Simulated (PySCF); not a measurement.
# C₆H₈O₃: a tour of settings

Which settings matter for C₆H₈O₃ (`O=COC1=COCCC1`), and how do bad ones show?

Computed with PySCF 2.14.0, with density-fitted response routines of our own, on a single molecule in the gas phase. Atoms count from 0, in the outputs and in this text.

## (1) Starting geometry

17 atoms, charge 0, multiplicity 1; geometry from: GFN2-xTB.

Bonds of the start (Å): O0–C1 1.20, C1–O2 1.32, O2–C3 1.40, C3–C4 1.33, C4–O5 1.35, O5–C6 1.42, C6–C7 1.53, C7–C8 1.53, C8–C3 1.51, C1–H9 1.11, C4–H10 1.08, C6–H11 1.09, C6–H12 1.10, C7–H13 1.09, C7–H14 1.09, C8–H15 1.09, C8–H16 1.09.

## (2) Indirect couplings: B97-2/pcSseg-1

Job settings and geometry (Å):

```
{"job": {"kind": "j", "xc": "B97-2", "basis": "pcSseg-1", "scf": {"guess": "sap", "aux": "def2-universal-jkfit"}}, "charge": 0, "multiplicity": 1}
O      3.221377     1.184932     0.114886
C      3.057271     0.085069    -0.328094
O      1.934460    -0.588430    -0.480034
C      0.669596    -0.101913    -0.144170
C      0.419151     1.057744     0.465155
O     -0.820787     1.508098     0.768559
C     -1.901540     0.764469     0.236191
C     -1.659068    -0.739031     0.320378
C     -0.419202    -1.076899    -0.503591
H      3.878618    -0.556651    -0.695473
H      1.182679     1.750672     0.779527
H     -2.775878     1.064050     0.818283
H     -2.054479     1.056872    -0.811446
H     -2.532464    -1.275747    -0.048001
H     -1.494977    -1.012378     1.363995
H     -0.640542    -1.019410    -1.573118
H     -0.071213    -2.089416    -0.292958
```

Level: B97-2/pcSseg-1 indirect spin-spin coupling, non-relativistic, gas phase.

Started as:

```bash
OMP_NUM_THREADS=1 python probes_run.py task.json out
```

This one command runs all jobs of the session in turn.

The program printed:

```text
final grid: 143848 points
cycle   1  E = -436.1154159772  dE =  1.910e+01  |g| = 6.800e+00  |ddm| = 3.907e+01
cycle   2  E = -338.0243607417  dE =  9.809e+01  |g| = 1.691e+01  |ddm| = 4.630e+01
cycle   3  E = -425.1944242517  dE = -8.717e+01  |g| = 8.506e+00  |ddm| = 2.522e+01
cycle   4  E = -455.2754275565  dE = -3.008e+01  |g| = 4.086e+00  |ddm| = 1.003e+01
cycle   5  E = -458.5745967273  dE = -3.299e+00  |g| = 1.263e+00  |ddm| = 3.867e+00
cycle   6  E = -458.7889587666  dE = -2.144e-01  |g| = 6.703e-01  |ddm| = 1.212e+00
cycle   7  E = -458.8704577113  dE = -8.150e-02  |g| = 2.657e-01  |ddm| = 6.828e-01
cycle   8  E = -458.8840741169  dE = -1.362e-02  |g| = 8.337e-02  |ddm| = 2.023e-01
cycle   9  E = -458.8851527644  dE = -1.079e-03  |g| = 4.833e-02  |ddm| = 9.350e-02
cycle  10  E = -458.8856425254  dE = -4.898e-04  |g| = 1.242e-02  |ddm| = 4.376e-02
cycle  11  E = -458.8856642337  dE = -2.171e-05  |g| = 7.310e-03  |ddm| = 1.525e-02
cycle  12  E = -458.8856738623  dE = -9.629e-06  |g| = 1.148e-03  |ddm| = 5.800e-03
cycle  13  E = -458.8856740235  dE = -1.612e-07  |g| = 7.307e-04  |ddm| = 1.338e-03
cycle  14  E = -458.8856741379  dE = -1.145e-07  |g| = 1.249e-04  |ddm| = 5.953e-04
cycle  15  E = -458.8856741413  dE = -3.387e-09  |g| = 4.882e-05  |ddm| = 1.398e-04
cycle  16  E = -458.8856741418  dE = -4.812e-10  |g| = 1.482e-05  |ddm| = 4.372e-05
converged SCF energy = -458.8856741418

Indirect spin-spin couplings (Hz)
  i      j    bonds     total        FC       PSO       DSO        SD
  0 O    9 H    2     -5.373    -7.017     1.250     0.395         -
  0 O   10 H    5      0.882     0.374     0.863    -0.354         -
  0 O   15 H    5      0.231     0.147    -0.050     0.134         -
  1 C    9 H    1    198.693   197.896    -0.488     1.285         -
  1 C   10 H    4     -0.453    -0.176    -0.385     0.108         -
  1 C   13 H    5      0.313     0.362     0.221    -0.269         -
  1 C   15 H    4     -0.349    -0.309     0.196    -0.236         -
  1 C   16 H    4     -0.332    -0.298     0.198    -0.231         -
  2 O    9 H    2    -37.511   -38.229     0.659     0.059         -
  2 O   10 H    3     -0.200    -0.203    -0.008     0.011         -
  2 O   11 H    5     -0.302    -0.376    -0.102     0.176         -
  2 O   13 H    4     -1.073    -1.095    -0.122     0.143         -
  2 O   14 H    4      0.274     0.262    -0.047     0.058         -
  2 O   15 H    3      0.339     0.403    -0.039    -0.025         -
  2 O   16 H    3     -2.472    -2.344     0.037    -0.166         -
  3 C    9 H    3      8.528     8.785     0.273    -0.530         -
  3 C   10 H    2     -1.269    -0.020    -1.080    -0.170         -
  3 C   11 H    4     -0.932    -0.760     0.180    -0.352         -
  3 C   12 H    4      0.729     0.750    -0.129     0.108         -
  3 C   13 H    3      8.757     8.784     0.292    -0.319         -
  3 C   14 H    3      0.730     0.737    -0.175     0.168         -
  3 C   15 H    2     -8.019    -7.982    -0.179     0.142         -
  3 C   16 H    2     -8.554    -8.602    -0.087     0.136         -
  4 C    9 H    4      0.683     0.892     0.151    -0.360         -
  4 C   10 H    1    181.217   180.219    -0.273     1.271         -
  4 C   11 H    3      6.696     6.872     0.385    -0.561         -
  4 C   12 H    3     -0.115    -0.024     0.007    -0.098         -
  4 C   13 H    4     -0.457    -0.280     0.223    -0.400         -
  4 C   14 H    4     -0.247    -0.184    -0.142     0.078         -
  4 C   15 H    3      5.460     5.559     0.099    -0.198         -
  4 C   16 H    3      3.319     3.362     0.306    -0.349         -
  5 O    9 H    5     -0.409    -0.475    -0.110     0.176         -
  5 O   10 H    2    -16.050   -16.076    -0.037     0.063         -
  5 O   11 H    2    -10.444    -9.938    -0.520     0.013         -
  5 O   12 H    2     -2.622    -2.236    -0.444     0.057         -
  5 O   13 H    3     -2.740    -2.886    -0.102     0.248         -
  5 O   14 H    3     -0.812    -0.713    -0.063    -0.036         -
  5 O   15 H    4     -1.101    -1.038    -0.184     0.120         -
  5 O   16 H    4     -0.987    -1.030    -0.160     0.203         -
  6 C   10 H    3      6.268     6.395     0.431    -0.557         -
  6 C   11 H    1    150.198   149.060     0.134     1.003         -
  6 C   12 H    1    148.950   147.738     0.139     1.073         -
  6 C   13 H    2      0.207     0.220     0.018    -0.031         -
  6 C   14 H    2     -3.980    -3.903    -0.075    -0.001         -
  6 C   15 H    3      1.196     1.214    -0.079     0.061         -
  6 C   16 H    3      6.364     6.449     0.298    -0.384         -
  7 C    9 H    5      0.185     0.224     0.205    -0.244         -
  7 C   10 H    4     -0.623    -0.528     0.292    -0.387         -
  7 C   11 H    2     -0.835    -0.705    -0.027    -0.103         -
  7 C   12 H    2     -0.830    -0.753    -0.032    -0.045         -
  7 C   13 H    1    138.387   136.458     1.015     0.914         -
  7 C   14 H    1    139.833   137.928     0.921     0.984         -
  7 C   15 H    2     -3.076    -3.129     0.111    -0.058         -
  7 C   16 H    2     -2.326    -2.328     0.068    -0.066         -
  8 C    9 H    4      0.267     0.298     0.229    -0.260         -
  8 C   10 H    3      3.560     3.720     0.283    -0.442         -
  8 C   11 H    3      6.461     6.548     0.324    -0.411         -
  8 C   12 H    3      3.247     3.176    -0.077     0.148         -
  8 C   13 H    2     -2.573    -2.553     0.059    -0.078         -
  8 C   14 H    2     -1.473    -1.489     0.039    -0.023         -
  8 C   15 H    1    143.622   141.701     0.908     1.014         -
  8 C   16 H    1    141.666   139.815     0.848     1.003         -
  9 H   12 H    7     -0.214    -0.058     0.705    -0.860         -
  9 H   14 H    6     -0.158    -0.021     0.664    -0.801         -
  9 H   16 H    5      0.176     0.269     0.472    -0.565         -
 10 H   11 H    4     -0.757    -0.494     1.670    -1.933         -
 10 H   12 H    4     -0.726    -0.454     1.282    -1.554         -
 10 H   15 H    4     -2.599    -2.304     1.346    -1.641         -
 10 H   16 H    4     -1.019    -0.730     1.427    -1.715         -
 11 H   12 H    2     -8.974    -8.859     1.907    -2.022         -
 11 H   13 H    3      1.437     1.495     0.255    -0.313         -
 11 H   14 H    3      2.110     2.154     0.179    -0.224         -
 11 H   15 H    4     -0.415    -0.169     1.231    -1.478         -
 11 H   16 H    4      1.369     1.609     1.500    -1.740         -
 12 H   13 H    3      0.926     0.955     0.212    -0.241         -
 12 H   14 H    3      9.442     9.852     2.281    -2.690         -
 12 H   15 H    4      0.587     0.382    -1.242     1.447         -
 12 H   16 H    4      0.314     0.527     1.348    -1.560         -
 13 H   14 H    2    -10.876   -10.847     2.093    -2.122         -
 13 H   15 H    3      3.601     3.579    -0.032     0.053         -
 13 H   16 H    3      1.130     1.253     0.519    -0.642         -
 14 H   15 H    3      9.096     9.442     2.236    -2.582         -
 14 H   16 H    3      2.908     2.888    -0.169     0.189         -
 15 H   16 H    2    -12.503   -12.556     1.895    -1.842         -
```

Wall time 40 s (1 thread of Arm Neoverse V1, shared host); peak memory 0.9 GiB.

This basis has no tight s functions, so the Fermi-contact terms are rough.

A choice of the couplings up to four bonds, sorted by the number of bonds, with means over like pairs; isotopes 13C, 1H, 17O:

```tsv
pair	bonds	J (Hz)	Fermi contact (Hz)	dihedral (°)
C1–H9	1	198.7	197.9	–
C4–H10	1	181.2	180.2	–
C6–H11	1	149.6	148.4	–
C8–H15	1	142.6	140.8	–
C7–H13	1	139.1	137.2	–
O2–H9	2	-37.5	-38.2	–
O5–H10	2	-16.1	-16.1	–
H15–H16	2	-12.5	-12.6	–
H13–H14	2	-10.9	-10.8	–
H11–H12	2	-9.0	-8.9	–
C3–H15	2	-8.3	-8.3	–
O5–H11	2	-6.5	-6.1	–
O0–H9	2	-5.4	-7.0	–
C7–H15	2	-2.7	-2.7	–
C3–H9	3	8.5	8.8	-179
C6–H10	3	6.3	6.4	172
H11–H13	3	5.4	5.7	–
H13–H16	3	5.1	5.3	–
C8–H11	3	4.9	4.9	–
C3–H13	3	4.7	4.8	–
C4–H15	3	4.4	4.5	–
C6–H15	3	3.8	3.8	–
C8–H10	3	3.6	3.7	177
H10–H15	4	-1.8	-1.5	–
O5–H15	4	-1.0	-1.0	–
```

Means hide unlike values in this fixed geometry: O5–H11 from -10.4 to -2.6 Hz; H11–H13 from 1.4 to 9.4 Hz; H13–H16 from 1.1 to 9.1 Hz. They hold only if the pairs exchange fast.

The spin-dipole term was not solved, so all couplings lack that part.

The response was solved for the nuclei of H alone, so couplings that need other nuclei can be missing.

Quadrupole couplings from the field gradients of the same density:

```tsv
atom	isotope	eQq/h (MHz)	η
O5	17O	-11.2	0.76
O2	17O	-10.1	0.13
O0	17O	9.938	0.22
```

## (3) Ultraviolet spectrum: PBE0/def2-SVPD

The job, as its differences from that of step 2:

```diff
@@ -1,2 +1,2 @@
-{"job": {"kind": "j", "xc": "B97-2", "basis": "pcSseg-1", "scf": {"guess": "sap", "aux": "def2-universal-jkfit"}}, "charge": 0, "multiplicity": 1}
+{"job": {"kind": "uv", "xc": "PBE0", "basis": "def2-SVPD", "nstates": 3, "ntriplets": 0, "tda": false, "scf": {"aux": "def2-universal-jfit", "max_cycle": 52}}, "charge": 0, "multiplicity": 1}
 O      3.221377     1.184932     0.114886
```

With the program's defaults for keys left out, this is: TDDFT PBE0/def2-SVPD, vertical, gas phase, core orbitals frozen in the response.

The program printed:

```text
final grid: 143848 points
cycle   1  E = -458.1146248368  dE =  1.634e+00  |g| = 9.030e-01  |ddm| = 6.834e+00
cycle   2  E = -457.7142486000  dE =  4.004e-01  |g| = 1.696e+00  |ddm| = 3.496e+00
cycle   3  E = -458.2602157595  dE = -5.460e-01  |g| = 2.765e-01  |ddm| = 2.489e+00
cycle   4  E = -458.2738241876  dE = -1.361e-02  |g| = 9.956e-02  |ddm| = 4.106e-01
cycle   5  E = -458.2756109914  dE = -1.787e-03  |g| = 1.836e-02  |ddm| = 1.194e-01
cycle   6  E = -458.2756783083  dE = -6.732e-05  |g| = 7.054e-03  |ddm| = 4.038e-02
cycle   7  E = -458.2756894003  dE = -1.109e-05  |g| = 1.887e-03  |ddm| = 1.482e-02
cycle   8  E = -458.2756901178  dE = -7.175e-07  |g| = 6.598e-04  |ddm| = 3.642e-03
cycle   9  E = -458.2756902102  dE = -9.241e-08  |g| = 1.930e-04  |ddm| = 1.566e-03
cycle  10  E = -458.2756902176  dE = -7.415e-09  |g| = 4.466e-05  |ddm| = 3.418e-04
cycle  11  E = -458.2756902179  dE = -3.371e-10  |g| = 2.392e-05  |ddm| = 1.196e-04
converged SCF energy = -458.2756902179

Static polarisability (au): isotropic 79.942, principal 57.921 81.749 100.155

Singlet excitations
state   eV       nm        f      main configurations
  1   5.2325    237.0   0.14140   H->L 0.97
  2   5.7239    216.6   0.00520   H-1->L 0.92
  3   5.9097    209.8   0.00643   H->L+1 0.96
```

It took 45 s on 1 thread of Arm Neoverse V1, shared host; peak memory 0.77 GiB.

A normal end doesn't make this result sound: the fitting basis def2-universal-jfit is not made for Coulomb and exchange fitting here.

(Part 1 of 2 ends here.)
